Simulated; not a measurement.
# GeB2I3: a trial structure relaxed, part 2 of 2

Where does this trial cell of GeB2I3 go when cell and atoms are let free?

DFT PBE, scalar-relativistic, plane waves, PAW. Earlier steps stand in the parts before.

**4. Relaxation on the finer mesh**

The end of the coarse run is made exact in the group found at a tolerance of 0.06 Å and reduced to its primitive cell.

input.yaml reads:

```yaml
crystal:
  lattice:
    - [3.9981021479, 0.0, 0.0]
    - [0.0, 3.9981021479, 0.0]
    - [0.0, 0.0, 11.7814011531]
  atoms:
    - { symbol: Ge, position: [0.0, 0.0, 0.5] }
    - { symbol: B, position: [0.0, 0.5, 0.0] }
    - { symbol: B, position: [0.5, 0.0, 0.0] }
    - { symbol: I, position: [0.5, 0.5, 0.1605520679] }
    - { symbol: I, position: [0.5, 0.5, 0.8394479321] }
    - { symbol: I, position: [0.5, 0.5, 0.5] }
basis:
  ecutwfc: 420
kpoints:
  mp_grid: { grid: [10, 10, 4] }
hamiltonian:
  xc: pbe
scf:
  occupations: { method: gaussian, width: 0.1 }
output:
  forces: true
  stress: true
  eigenvalues: true
  write_density: true
  write_potential: true
  elf: true
  volumetric_format: npy
relax:
  adjacent_minimum: "off"
  f_tol: 0.01
  max_steps: 80
  cell: { stress_tol: 0.05 }
```

On the command line:

```bash
> dft run input.yaml --threads 1 --pin off --max-ram 2560MiB --backend cpu --events-out ev --progress --plain --runs-dir out
```

The log of the run:

```text
Warning: RAYON_NUM_THREADS=1 ignored (pool sized by the plan → 1); use --threads N
Engine: dft, aarch64-unknown-linux-gnu
Pseudopotentials: kind: paw
Pseudopotential: Ge, paw, valence charge 14, recommended cutoff 420 eV (normal), Ge.paw
Pseudopotential: B, paw, valence charge 3, recommended cutoff 420 eV (normal), B.paw
Pseudopotential: I, paw, valence charge 17, recommended cutoff 420 eV (normal), I.paw
Functional definition: PBE
  parameter kappa = 0.804
  parameter beta = 0.06672455060314922
  exchange = pbe_x(kappa = kappa, mu = beta*pi^2/3)
  correlation = pbe_c(beta = beta)
Crystal: 6 atoms, lattice volume = 188.324 Å³
Basis set: ecut = 420 eV, 3687 PW (Γ), exchange–correlation on 54×54×160 points (8 copies of the dense FFT grid, shifted against one another)
Bands: 43, of which v1, the nominal top of the filled ones, is band 36 counted from 1 (35 counted from 0)
Symmetry: 16 space group operations
Space group: P4/mmm (ITA 123), of the structure as read, at distance tolerance 5.7e-5 Å
k-points: 63 of 400
Non-local potential: Ge, projectors of the file, l = 0: 2, l = 1: 2, l = 2: 3, l = 3: 1
Non-local potential: B, projectors of the file, l = 0: 2, l = 1: 2, l = 2: 1
Non-local potential: I, projectors of the file, l = 0: 2, l = 1: 2, l = 2: 2, l = 3: 2
PAW form: soft (Blöchl's): semilocal exchange-correlation on the pseudo side does not see the compensation charge
PAW one-centre angular grid: Ge, 590 points (default); XC on 64 Gauss nodes
PAW one-centre angular grid: B, 110 points (default); XC on 64 Gauss nodes
PAW one-centre angular grid: I, 590 points (default); XC on 64 Gauss nodes
Initial density: superposition of atomic densities (neutral atoms: chi_scale 0, normalization atom), corrected by the library's trained network
Initial wavefunctions: pseudopotential atomic-orbital guess
Functional: x = pbe(κ = 0.804, μ = 0.2195149727645171), c = pbe(β = 0.06672455060314922)
SCF iter   1: F=—  HF=-27137.364941 eV  |F-HF|=—  |Δ(HF+E_count)|=         —  Δρ=4.95e-3  dr2=3.67e-1  ethr=1.77e-3  ⟨swp⟩=7.5  Hψ=11301  notcnv=0
preconditioner: auto → LDOS  [metal: Δε(μ)=0.023 eV  Ē_g=7.942 eV  σ=0.100 eV  W_gap=0.13  n_scr=48 (ndim 8)  ℏωp=15.1 eV  f_vac=0.148  D(μ)=4.26/eV (n_scr^D=26)  β→1.0]
SCF iter   2: F=—  HF=-27137.335527 eV  |F-HF|=—  |Δ(HF+E_count)|=   2.94e-2  Δρ=1.68e-3  dr2=2.44e-2  ethr=5.17e-4  ⟨swp⟩=2.0  Hψ=3492  notcnv=0  defer=87
SCF iter   3: F=—  HF=-27137.334650 eV  |F-HF|=—  |Δ(HF+E_count)|=   8.78e-4  Δρ=8.51e-4  dr2=2.09e-3  ethr=3.43e-5  ⟨swp⟩=2.7  Hψ=4551  notcnv=0  defer=87
SCF iter   4: F=—  HF=-27137.334453 eV  |F-HF|=—  |Δ(HF+E_count)|=   1.97e-4  Δρ=6.24e-4  dr2=1.53e-3  ethr=2.94e-6  ⟨swp⟩=2.0  Hψ=4523  notcnv=0  defer=87
SCF iter   5: F=—  HF=-27137.334168 eV  |F-HF|=—  |Δ(HF+E_count)|=   2.85e-4  Δρ=7.23e-5  dr2=1.94e-5  ethr=2.15e-6  ⟨swp⟩=2.0  Hψ=4505  notcnv=0  defer=87
SCF iter   6: F=—  HF=-27137.334228 eV  |F-HF|=—  |Δ(HF+E_count)|=   5.99e-5  Δρ=2.48e-5  dr2=3.86e-6  ethr=2.73e-8  ⟨swp⟩=2.0  Hψ=3409  notcnv=0  defer=85
SCF iter   7: F=—  HF=-27137.334228 eV  |F-HF|=—  |Δ(HF+E_count)|=   5.73e-7  Δρ=6.93e-6  dr2=1.54e-7  ethr=5.43e-9  ⟨swp⟩=2.0  Hψ=3862  notcnv=0  defer=85
SCF iter   8: F=-27137.334228 eV  HF=-27137.334229 eV  |F-HF|=5.64e-8  |Δ(HF+E_count)|=   2.76e-8  Δρ=3.33e-6  dr2=6.42e-8  ethr=1.41e-10  ⟨swp⟩=15.4  Hψ=20023  notcnv=0
SCF 1 converged in 8 iterations: F = -27137.334228 eV  dr2 = 6.42e-8
relax step   1: F+E_penalty+E_count = -27137.33422846 eV  Δ(F+E_penalty+E_count) = +0.000e0 eV  max|allowed force component| = 1.717e-2 eV/Å  Δτ_max = 0.0000 Å  P = +0.351 GPa  Ω = 188.324 Å³  (8 SCF iters, dr2 threshold 1.00e-7 eV, accepted)
Crystal: 6 atoms, lattice volume = 192.239 Å³
Basis set: ecut = 420 eV, 3735 PW (Γ), exchange–correlation on 54×54×160 points (8 copies of the dense FFT grid, shifted against one another)
Initial density: handed on by an earlier stage of this run
Initial wavefunctions: those handed on with the density
iter 1 solved again at ethr=2.99e-5 eV; its pass at ethr=3.10e-3 eV (dr2=2.12e-2 eV) is discarded
SCF iter   1: F=—  HF=-27137.341232 eV  |F-HF|=—  |Δ(HF+E_count)|=         —  Δρ=1.60e-3  dr2=2.15e-2  ethr=2.99e-5  ⟨swp⟩=1.5  Hψ=12921  notcnv=0
preconditioner: auto → LDOS  [metal: Δε(μ)=0.012 eV  Ē_g=7.946 eV  σ=0.100 eV  W_gap=0.07  n_scr=48 (ndim 8)  ℏωp=14.9 eV  f_vac=0.152  D(μ)=4.88/eV (n_scr^D=28)  β→1.0]
SCF iter   2: F=—  HF=-27137.337890 eV  |F-HF|=—  |Δ(HF+E_count)|=   3.34e-3  Δρ=5.94e-4  dr2=1.17e-3  ethr=2.99e-5  ⟨swp⟩=2.0  Hψ=3099  notcnv=0
SCF iter   3: F=—  HF=-27137.337879 eV  |F-HF|=—  |Δ(HF+E_count)|=   1.05e-5  Δρ=4.82e-4  dr2=8.65e-4  ethr=1.64e-6  ⟨swp⟩=2.0  Hψ=4648  notcnv=0
SCF iter   4: F=—  HF=-27137.337630 eV  |F-HF|=—  |Δ(HF+E_count)|=   2.49e-4  Δρ=1.27e-4  dr2=7.03e-5  ethr=1.22e-6  ⟨swp⟩=2.0  Hψ=4640  notcnv=0
SCF iter   5: F=—  HF=-27137.337676 eV  |F-HF|=—  |Δ(HF+E_count)|=   4.55e-5  Δρ=3.32e-5  dr2=5.27e-6  ethr=9.90e-8  ⟨swp⟩=2.2  Hψ=4180  notcnv=0
SCF iter   6: F=—  HF=-27137.337676 eV  |F-HF|=—  |Δ(HF+E_count)|=   6.04e-8  Δρ=1.31e-5  dr2=1.29e-6  ethr=7.42e-9  ⟨swp⟩=2.0  Hψ=3946  notcnv=0
SCF iter   7: F=-27137.337676 eV  HF=-27137.337676 eV  |F-HF|=9.69e-9  |Δ(HF+E_count)|=   1.27e-7  Δρ=3.27e-6  dr2=1.21e-8  ethr=5.28e-10  ⟨swp⟩=11.6  Hψ=19820  notcnv=0
SCF 2 converged in 7 iterations: F = -27137.337676 eV  dr2 = 1.21e-8
relax step   2: F+E_penalty+E_count = -27137.33767563 eV  Δ(F+E_penalty+E_count) = -3.447e-3 eV  max|allowed force component| = 5.689e-3 eV/Å  Δτ_max = 0.0118 Å  P = +0.010 GPa  Ω = 192.239 Å³  energy of the carried Pulay correction = -6.569e-4 eV  (7 SCF iters, dr2 threshold 3.75e-7 eV, accepted)
Crystal: 6 atoms, lattice volume = 193.042 Å³
Basis set: ecut = 420 eV, 3751 PW (Γ), exchange–correlation on 54×54×160 points (8 copies of the dense FFT grid, shifted against one another)
iter 1 solved again at ethr=1.65e-6 eV; its pass at ethr=3.10e-3 eV (dr2=1.17e-3 eV) is discarded
SCF iter   1: F=—  HF=-27137.338188 eV  |F-HF|=—  |Δ(HF+E_count)|=         —  Δρ=3.51e-4  dr2=1.19e-3  ethr=1.65e-6  ⟨swp⟩=2.4  Hψ=12851  notcnv=0
preconditioner: auto → LDOS  [metal: Δε(μ)=0.015 eV  Ē_g=7.921 eV  σ=0.100 eV  W_gap=0.08  n_scr=48 (ndim 8)  ℏωp=14.9 eV  f_vac=0.155  D(μ)=5.11/eV (n_scr^D=28)  β→1.0]
SCF iter   2: F=—  HF=-27137.338048 eV  |F-HF|=—  |Δ(HF+E_count)|=   1.40e-4  Δρ=1.34e-4  dr2=7.42e-5  ethr=1.65e-6  ⟨swp⟩=2.0  Hψ=2961  notcnv=0
SCF iter   3: F=—  HF=-27137.338095 eV  |F-HF|=—  |Δ(HF+E_count)|=   4.74e-5  Δρ=1.15e-4  dr2=6.78e-5  ethr=1.04e-7  ⟨swp⟩=2.0  Hψ=4638  notcnv=0
SCF iter   4: F=—  HF=-27137.338083 eV  |F-HF|=—  |Δ(HF+E_count)|=   1.20e-5  Δρ=3.44e-5  dr2=3.79e-6  ethr=9.55e-8  ⟨swp⟩=2.0  Hψ=4619  notcnv=0
SCF iter   5: F=—  HF=-27137.338086 eV  |F-HF|=—  |Δ(HF+E_count)|=   3.14e-6  Δρ=7.68e-6  dr2=2.69e-7  ethr=5.34e-9  ⟨swp⟩=2.0  Hψ=4600  notcnv=0
SCF iter   6: F=—  HF=-27137.338086 eV  |F-HF|=—  |Δ(HF+E_count)|=   7.56e-8  Δρ=3.64e-6  dr2=5.95e-8  ethr=6.51e-11  ⟨swp⟩=10.7  Hψ=17754  notcnv=0
SCF iter   7: F=-27137.338086 eV  HF=-27137.338086 eV  |F-HF|=1.82e-10  |Δ(HF+E_count)|=   1.49e-8  Δρ=6.30e-7  dr2=7.70e-10  ethr=6.51e-11  ⟨swp⟩=8.0  Hψ=15624  notcnv=0
SCF 3 converged in 7 iterations: F = -27137.338086 eV  dr2 = 7.70e-10
relax step   3: F+E_penalty+E_count = -27137.33808646 eV  Δ(F+E_penalty+E_count) = -4.108e-4 eV  max|allowed force component| = 1.504e-2 eV/Å  Δτ_max = 0.0023 Å  P = -0.015 GPa  Ω = 193.042 Å³  energy of the carried Pulay correction = -7.899e-4 eV  (7 SCF iters, dr2 threshold 4.62e-8 eV, accepted)
Crystal: 6 atoms, lattice volume = 194.137 Å³
Basis set: ecut = 420 eV, 3777 PW (Γ), exchange–correlation on 54×54×160 points (8 copies of the dense FFT grid, shifted against one another)
iter 1 solved again at ethr=2.32e-5 eV; its pass at ethr=3.10e-3 eV (dr2=1.65e-2 eV) is discarded
SCF iter   1: F=—  HF=-27137.338842 eV  |F-HF|=—  |Δ(HF+E_count)|=         —  Δρ=7.97e-4  dr2=1.64e-2  ethr=2.32e-5  ⟨swp⟩=2.2  Hψ=12719  notcnv=0
preconditioner: auto → LDOS  [metal: Δε(μ)=0.024 eV  Ē_g=7.928 eV  σ=0.100 eV  W_gap=0.14  n_scr=48 (ndim 8)  ℏωp=14.8 eV  f_vac=0.160  D(μ)=5.43/eV (n_scr^D=40)  β→1.0]
SCF iter   2: F=—  HF=-27137.338153 eV  |F-HF|=—  |Δ(HF+E_count)|=   6.89e-4  Δρ=2.49e-4  dr2=2.55e-4  ethr=2.30e-5  ⟨swp⟩=1.1  Hψ=2716  notcnv=0
SCF iter   3: F=—  HF=-27137.338139 eV  |F-HF|=—  |Δ(HF+E_count)|=   1.44e-5  Δρ=2.16e-4  dr2=1.14e-4  ethr=3.59e-7  ⟨swp⟩=2.0  Hψ=4640  notcnv=0
SCF iter   4: F=—  HF=-27137.338106 eV  |F-HF|=—  |Δ(HF+E_count)|=   3.26e-5  Δρ=4.44e-5  dr2=5.62e-6  ethr=1.60e-7  ⟨swp⟩=2.0  Hψ=4614  notcnv=0
SCF iter   5: F=—  HF=-27137.338166 eV  |F-HF|=—  |Δ(HF+E_count)|=   6.00e-5  Δρ=6.75e-6  dr2=1.25e-7  ethr=7.92e-9  ⟨swp⟩=2.0  Hψ=4638  notcnv=0
SCF iter   6: F=—  HF=-27137.338166 eV  |F-HF|=—  |Δ(HF+E_count)|=   2.80e-8  Δρ=2.83e-6  dr2=1.80e-8  ethr=1.99e-11  ⟨swp⟩=10.7  Hψ=18033  notcnv=0
SCF iter   7: F=-27137.338166 eV  HF=-27137.338166 eV  |F-HF|=3.09e-9  |Δ(HF+E_count)|=   5.22e-9  Δρ=7.74e-7  dr2=4.15e-9  ethr=1.99e-11  ⟨swp⟩=7.9  Hψ=14550  notcnv=0
SCF 4 converged in 7 iterations: F = -27137.338166 eV  dr2 = 4.15e-9
relax step   4: F+E_penalty+E_count = -27137.33816646 eV  Δ(F+E_penalty+E_count) = -8.000e-5 eV  max|allowed force component| = 8.601e-3 eV/Å  Δτ_max = 0.0163 Å  P = +0.005 GPa  Ω = 194.137 Å³  energy of the carried Pulay correction = -9.704e-4 eV  (7 SCF iters, dr2 threshold 1.41e-8 eV, accepted)
Basis set: ecut = 420 eV, 3777 PW (Γ), exchange–correlation on 54×54×162 points (8 copies of the dense FFT grid, shifted against one another)
Initial wavefunctions: pseudopotential atomic-orbital guess (no wavefunctions were taken with the density)
iter 1 solved again at ethr=7.89e-7 eV; its pass at ethr=3.10e-3 eV (dr2=5.60e-4 eV) is discarded
SCF iter   1: F=—  HF=-27137.308386 eV  |F-HF|=—  |Δ(HF+E_count)|=         —  Δρ=6.25e-4  dr2=1.49e-4  ethr=7.89e-7  ⟨swp⟩=3.2  Hψ=17993  notcnv=0
preconditioner: auto → LDOS  [metal: Δε(μ)=0.004 eV  Ē_g=7.927 eV  σ=0.100 eV  W_gap=0.02  n_scr=48 (ndim 8)  ℏωp=14.8 eV  f_vac=0.161  D(μ)=5.17/eV (n_scr^D=28)  β→1.0]
SCF iter   2: F=—  HF=-27137.339111 eV  |F-HF|=—  |Δ(HF+E_count)|=   3.07e-2  Δρ=7.49e-5  dr2=1.15e-4  ethr=2.09e-7  ⟨swp⟩=2.0  Hψ=3657  notcnv=0
SCF iter   3: F=—  HF=-27137.338994 eV  |F-HF|=—  |Δ(HF+E_count)|=   1.17e-4  Δρ=4.59e-5  dr2=2.07e-5  ethr=1.61e-7  ⟨swp⟩=1.0  Hψ=2710  notcnv=0
SCF iter   4: F=—  HF=-27137.339151 eV  |F-HF|=—  |Δ(HF+E_count)|=   1.57e-4  Δρ=1.77e-5  dr2=9.51e-7  ethr=2.92e-8  ⟨swp⟩=1.3  Hψ=2731  notcnv=0
SCF iter   5: F=—  HF=-27137.339148 eV  |F-HF|=—  |Δ(HF+E_count)|=   2.28e-6  Δρ=4.64e-6  dr2=1.82e-7  ethr=1.34e-9  ⟨swp⟩=2.0  Hψ=4636  notcnv=0
SCF iter   6: F=—  HF=-27137.339149 eV  |F-HF|=—  |Δ(HF+E_count)|=   1.15e-7  Δρ=9.96e-7  dr2=2.56e-9  ethr=2.56e-10  ⟨swp⟩=2.0  Hψ=3006  notcnv=0
SCF iter   7: F=—  HF=-27137.339149 eV  |F-HF|=—  |Δ(HF+E_count)|=   4.57e-9  Δρ=4.07e-7  dr2=1.17e-9  ethr=3.61e-12  ⟨swp⟩=2.0  Hψ=4961  notcnv=0
SCF iter   8: F=-27137.339149 eV  HF=-27137.339149 eV  |F-HF|=1.46e-11  |Δ(HF+E_count)|=  1.49e-10  Δρ=1.13e-7  dr2=4.60e-11  ethr=1.00e-12  ⟨swp⟩=6.4  Hψ=16358  notcnv=0
SCF 5 converged in 8 iterations: F = -27137.339149 eV  dr2 = 4.60e-11
relax step   5: F+E_penalty+E_count = -27137.33914856 eV  Δ(F+E_penalty+E_count) = -9.821e-4 eV  max|allowed force component| = 8.506e-3 eV/Å  Δτ_max = 0.0000 Å  P = +0.007 GPa  Ω = 194.137 Å³  stress off target by 1.67e-2 GPa  SCF on the basis re-selected at this cell (its energy is not comparable with the rows above)  (8 SCF iters)
basis re-selected at this cell: Δ(F+E_penalty+E_count) = -9.821e-4 eV, ΔP = +0.001 GPa vs the last step (what re-selecting the basis moved, of the pressure what is left beyond the Pulay correction that the steps carried, after the strain that the cell walked since its last selection, with what the two solves' SCF thresholds leave and, on support functions, any second-order correction that the steps lacked; it is no measure of the basis error at this ecutwfc). The dense FFT grid was sized anew with the basis: this SCF ran on 27×27×81 points, the steps before it on 27×27×80, so part of this shift can come from that change (see relax.cell in the input reference). This SCF's stress stands 1.67e-2 GPa from its target on what of the cell is left free (relax.cell.stress_tol is 5.00e-2 GPa) and its largest allowed force component is 8.51e-3 eV/Å (relax.f_tol is 1.00e-2 eV/Å): within both
SCF converged after 8 iterations
Free energy (F): -27137.339149 eV
Harris-Foulkes:  -27137.339149 eV  (|F-HF|=1.46e-11)
Internal energy: -27137.313232 eV  (E = F + TS)
E sigma→0 (E₀):  -27137.326190 eV
Entropy (-TS):   -0.025917 eV (-4.319 meV/atom)
Fermi energy:    5.126399 eV
--- Per-component energies (eV) ---
  E_band       = -1431.453900
  E_kinetic    = 740.834613
  E_local      = -9868.827135  (includes V_loc(G=0)·N_el)
  E_nonlocal   = 171.989257
  E_hartree    = 4794.338201
  E_xc         = -513.541946
  E_vxc        = -512.460522  (∫ρ·V_xc dr)
  E_paw        = -16616.482978  (= ΣΔE_a)
  E_vpaw       = -1551.667372  (= ΣTr[D̂ρ^β])
  E_aug_tail   = 0.000292  (compensation charges beyond the density's cutoff)
  E_ewald      = -5845.623536
  E_smearing   = -0.025917  (= −TS)
  E_closure    = 0.000000  (closes the sum)
  Σ components = -27137.339149   (vs F -27137.339149, Δ=0.00e0)
--- Forces (eV/Å), atoms counted from 1 ---
  atom   1  Ge    -0.00000000     0.00000000     0.00000000
  atom   2  B      0.00000000     0.00000000     0.00000000
  atom   3  B      0.00000000     0.00000000     0.00000000
  atom   4  I      0.00000000     0.00000000     0.00850577
  atom   5  I      0.00000000     0.00000000    -0.00850577
  atom   6  I      0.00000000     0.00000000     0.00000000
  max |Σ_I F_I| component: 1.77e-30 eV/Å
--- Stress (GPa, compression-positive) ---
        0.001867       0.000000       0.000000
        0.000000       0.001867       0.000000
        0.000000       0.000000       0.016735
  P = ⅓ Tr σ = 0.0068 GPa (0.068 kbar)
--- Band table (eV; the first three rows and the last of 63) ---
  k-point 0: bands = ["-41.6137", "-41.6117", "-41.5064", "-41.5064", "-41.4795", "-40.0275", "-40.0258", "-40.0098", "-40.0098", "-40.0094", "-40.0094", "-39.9710", "-39.9710", "-39.9710", "-39.9710", "-20.4055", "-20.3991", "-20.2965", "-20.2965", "-20.2767", "-10.0202", "-8.2496", "-7.6612", "-1.8013", "-1.7130", "0.3879", "0.4677", "0.4677", "2.3122", "2.3122", "2.4387", "2.6671", "3.8053", "3.8053", "4.5061", "6.5100", "6.7768", "6.8552", "6.8552", "7.8337", "7.8887", "9.1341", "9.1341"]
  k-point 1: bands = ["-41.6137", "-41.6117", "-41.5064", "-41.5064", "-41.4795", "-40.0275", "-40.0258", "-40.0098", "-40.0098", "-40.0094", "-40.0094", "-39.9710", "-39.9710", "-39.9710", "-39.9710", "-20.4055", "-20.3991", "-20.2966", "-20.2966", "-20.2767", "-10.0201", "-8.2512", "-7.6592", "-1.8178", "-1.7134", "0.4678", "0.4678", "0.4685", "2.2953", "2.3115", "2.3115", "2.6671", "3.8070", "3.8070", "4.6263", "6.5236", "6.7760", "6.8520", "6.8520", "7.6355", "7.8903", "9.1341", "9.1341"]
  k-point 2: bands = ["-41.6137", "-41.6117", "-41.5064", "-41.5064", "-41.4796", "-40.0275", "-40.0258", "-40.0098", "-40.0098", "-40.0094", "-40.0094", "-39.9710", "-39.9710", "-39.9710", "-39.9710", "-20.4055", "-20.3991", "-20.2966", "-20.2966", "-20.2767", "-10.0200", "-8.2528", "-7.6571", "-1.8340", "-1.7137", "0.4679", "0.4679", "0.5576", "2.1514", "2.3108", "2.3108", "2.6671", "3.8086", "3.8086", "4.7406", "6.5426", "6.7754", "6.8488", "6.8488", "7.4628", "7.8919", "9.1342", "9.1342"]
  k-point 62: bands = ["-41.6145", "-41.6095", "-41.5067", "-41.5067", "-41.4787", "-40.0269", "-40.0252", "-40.0100", "-40.0100", "-40.0096", "-40.0096", "-39.9715", "-39.9715", "-39.9690", "-39.9690", "-20.4169", "-20.3912", "-20.2977", "-20.2977", "-20.2702", "-8.8248", "-7.4611", "-7.0291", "-3.1375", "-1.6541", "-1.6541", "-0.9959", "-0.9959", "0.5245", "1.3741", "1.3741", "2.0081", "3.3296", "3.5055", "4.5409", "4.5409", "5.4339", "8.3956", "8.3956", "8.6664", "9.1700", "9.1700", "9.6089"]
--- Relaxed structure (4 steps of the walk, 4 accepted, 1 SCFs on fresh bases) ---
  F+E_penalty+E_count = -27137.33914856 eV   max|allowed force component| = 8.506e-3 eV/Å   (the final SCF, on the basis selected at the relaxed cell)
  cell:  # Å, volume = 194.1374 Å³
    - [4.020206518856239, 3.190482843341268e-34, 0.0]
    - [3.190482843341268e-34, 4.020206518856239, 0.0]
    - [0.0, 0.0, 12.011919446797059]
  atoms:
    - { symbol: Ge, position: [6.413405450234678e-36, -7.840348961167081e-39, 0.5] }
    - { symbol: B, position: [3.402711449146521e-36, 0.5, -6.1351059940224626e-21] }
    - { symbol: B, position: [0.5, -1.9600872402917027e-37, -6.1351059940224626e-21] }
    - { symbol: I, position: [0.5, 0.5, 0.15796676514934324] }
    - { symbol: I, position: [0.5, 0.5, 0.8420332348506568] }
    - { symbol: I, position: [0.5, 0.5, 0.5] }
```

It took 2.8 min on 1 thread of Arm Neoverse V2, shared host; peak memory 0.67 GiB.

The steps of the relaxation:

| step | energy from step 1 (eV/cell) | largest force component (eV/Å) | pressure (GPa) | volume (Å³) |
| --- | --- | --- | --- | --- |
| 1 | 0.0000 | 0.0172 | 0.35 | 188.32 |
| 2 | -0.0034 | 0.0057 | 0.01 | 192.24 |
| 3 | -0.0039 | 0.0150 | -0.01 | 193.04 |
| 4 | -0.0039 | 0.0086 | 0.01 | 194.14 |
| 5 | -0.0049 | 0.0085 | 0.01 | 194.14 |

Step 1 is the start. Step 5 repeats the geometry before it on a plane-wave basis chosen anew for that cell, so its energy need not be comparable with the rows above.

|  | before | after | change |
| --- | --- | --- | --- |
| a (Å) | 3.998 | 4.020 | +0.6 % |
| b (Å) | 3.998 | 4.020 | +0.6 % |
| c (Å) | 11.781 | 12.012 | +2.0 % |
| volume (Å³/atom) | 31.39 | 32.36 | +3.1 % |
| shortest distance (Å) | 2.752 | 2.764 | +0.4 % |
| space group (0.01 Å) | P4/mmm | P4/mmm | same |

The run keeps the 16 symmetry operations of the start, so it could not have lowered the symmetry.

Density in a lattice plane of the grid's cell (edges 4.02 and 12.01 Å, at 0.500 of the third edge), which holds B and I.

Ten even steps from ' ' (0.01 e/Å³) to '@' (17.52 e/Å³):
```
                
        ..      
      --@@--    
      ..--..    
                
                
                
                
        ::      
      --@@--    
        ::      
                
                
                
                
      ..--..    
      --@@--    
        ..      
                
                
```
Columns run along the first of these edges and rows up along the second, over one cell in 8 and 20 even steps from the bottom left corner. Atoms in the plane (fractional): B at (0.00, 1.00), I at (0.50, 0.16), I at (0.50, 0.84), I at (0.50, 0.50).

ELF in the same plane.

Ten even steps from '0' (0.01) to '9' (0.82):
```
99556559
34776774
05744475
06874786
03888883
00133310
00012100
01699961
03875783
04744474
03875783
01699961
00012100
00133310
03888883
06874786
05744475
34776774
99556559
07600067
```
Columns run along the first of these edges and rows up along the second, over one cell in 8 and 20 even steps from the bottom left corner. Atoms in the plane (fractional): B at (0.00, 1.00), I at (0.50, 0.16), I at (0.50, 0.84), I at (0.50, 0.50).

Both are smooth fields of the valence electrons: close to the nuclei they are not physical.

Maxima of ELF outside the ion cores: 0.88 beside B, off the lines to its neighbours, 0.9 Å from B; 0.85 in the shell around B, 0.7 Å from B; 0.79 beside I, off the lines to its neighbours, 1.3 Å from I.

**5. What came out**

This closing draws on all 2 parts. Changes of volume or cell count from the first structure of part 1.

| quantity | value |
| --- | --- |
| symmetry at the end (tolerance 0.05 Å) | space group P4/mmm (No. 123) |
| conventional cell | a = 4.020 Å, b = 4.020 Å, c = 12.012 Å, α = 90.00°, β = 90.00°, γ = 90.00° |
| volume | 32.36 Å³/atom |
| energy over the elements | +1.37 eV/atom |
| gap on the mesh | none (metal) |

What this shows: The space group P4/mmm (No. 123) is kept, and the volume per atom shrinks by 6.6 % from the first guess. The formation energy is positive, so the separate elements lie lower. No finished test with a distortion of lower symmetry is shown, so the end may be a saddle point. Spin-orbit coupling is left out for I. The final runs have no spin polarisation, so no magnetic state was tried and one may lie lower. Layers here are held mostly by dispersion, which this level lacks, so their spacing and the stiffness across them are unreliable there.
